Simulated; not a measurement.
# HfTa2: one candidate structure

Where does HfTa2 go from the start given, cubic Laves (C15) type (Fd-3m, No. 227)?

Program: an electronic-structure code. Level of theory: DFT PBE, scalar-relativistic, plane waves, PAW. These are calculated values, not measurements.

### 1 The starting structure

It takes space group Fd-3m (No. 227, cubic). The conventional cell has a = 7.531 Å, b = 7.531 Å, c = 7.531 Å, α = 90.00°, β = 90.00°, γ = 90.00°. Around Hf (site symmetry -43m) lie 12 Ta at 3.12 Å and 4 Hf at 3.26 Å. Ta (site symmetry -3m) is surrounded by 6 Ta at 2.66 Å.

As a file:

```cif
data_structure
_symmetry_space_group_name_H-M 'Fd-3m:1'
_symmetry_Int_Tables_number 227
_cell_length_a 7.5306
_cell_length_b 7.5306
_cell_length_c 7.5306
_cell_angle_alpha 90.000
_cell_angle_beta 90.000
_cell_angle_gamma 90.000
_cell_volume 427.06
loop_
_atom_site_label
_atom_site_type_symbol
_atom_site_symmetry_multiplicity
_atom_site_Wyckoff_symbol
_atom_site_fract_x
_atom_site_fract_y
_atom_site_fract_z
_atom_site_occupancy
Hf1 Hf 8 b 0.00000 0.00000 0.50000 1
Ta1 Ta 16 c 0.12500 0.12500 0.12500 1
```

### 2 Probe: one point at the start

Contents of input.yaml:

```yaml
crystal:
  lattice:
    - [0.0, 3.7653008072, 3.7653008072]
    - [3.7653008072, 0.0, 3.7653008072]
    - [3.7653008072, 3.7653008072, 0.0]
  atoms:
    - { symbol: Hf, position: [0.0, 0.0, 0.0] }
    - { symbol: Hf, position: [0.25, 0.25, 0.25] }
    - { symbol: Ta, position: [0.625, 0.625, 0.625] }
    - { symbol: Ta, position: [0.125, 0.625, 0.625] }
    - { symbol: Ta, position: [0.625, 0.625, 0.125] }
    - { symbol: Ta, position: [0.625, 0.125, 0.625] }
basis:
  ecutwfc: 420
kpoints:
  mp_grid: { grid: [4, 4, 4] }
hamiltonian:
  xc: pbe
scf:
  occupations: { method: gaussian, width: 0.1 }
  lower_state_search: "off"
output:
  forces: true
  stress: true
  eigenvalues: true
```

Run with:

```
$ dft run input.yaml --threads 1 --pin off --max-ram 2560MiB --backend cpu --events-out ev --progress --plain --runs-dir out
```

Log (excerpt; [...] marks lines left out):

```text
Warning: RAYON_NUM_THREADS=1 ignored (pool sized by the plan → 1); use --threads N
[...]
Pseudopotentials: kind: paw
Pseudopotential: Hf, paw, valence charge 26, recommended cutoff 420 eV (normal), Hf.paw
Pseudopotential: Ta, paw, valence charge 13, recommended cutoff 420 eV (normal), Ta.paw
Functional definition: PBE
[...]
Crystal: 6 atoms, lattice volume = 106.765 Å³
Basis set: ecut = 420 eV, 2085 PW (Γ), exchange–correlation on 72×72×72 points (8 copies of the dense FFT grid, shifted against one another)
Bands: 63, of which v1, the nominal top of the filled ones, is band 52 counted from 1 (51 counted from 0)
Symmetry: 48 space group operations
Space group: Fd-3m (ITA 227), of the structure as read, at distance tolerance 4.7e-5 Å
[...]
SCF converged after 7 iterations
Free energy (F): -71170.258731 eV
[...]
E sigma→0 (E₀):  -71170.228182 eV
Entropy (-TS):   -0.061099 eV (-10.183 meV/atom)
Fermi energy:    20.726196 eV
[...]
--- Forces (eV/Å), atoms counted from 1 ---
  atom   1  Hf     0.00000000     0.00000000     0.00000000
  atom   2  Hf    -0.00000000     0.00000000     0.00000000
  atom   3  Ta     0.00000000     0.00000000     0.00000000
  atom   4  Ta     0.00000000     0.00000000     0.00000000
  atom   5  Ta     0.00000000    -0.00000000     0.00000000
  atom   6  Ta     0.00000000     0.00000000     0.00000000
[...]
--- Stress (GPa, compression-positive) ---
       24.143883      -0.000000       0.000000
        0.000000      24.143883      -0.000000
        0.000000      -0.000000      24.143883
  P = ⅓ Tr σ = 24.1439 GPa (241.439 kbar)
--- Band table (eV; the first three rows and the last of 8) ---
[...]
```

Wall time 4.5 s (1 thread of Arm Neoverse V1, shared host); peak memory 0.39 GiB.

The probe gives pressure 24.1 GPa, largest force 0.00 eV/Å, gap on this mesh none (metal). Stress or forces are large, so a loose relaxation on a coarse mesh comes first.

(Continued in part 2 of 4.)
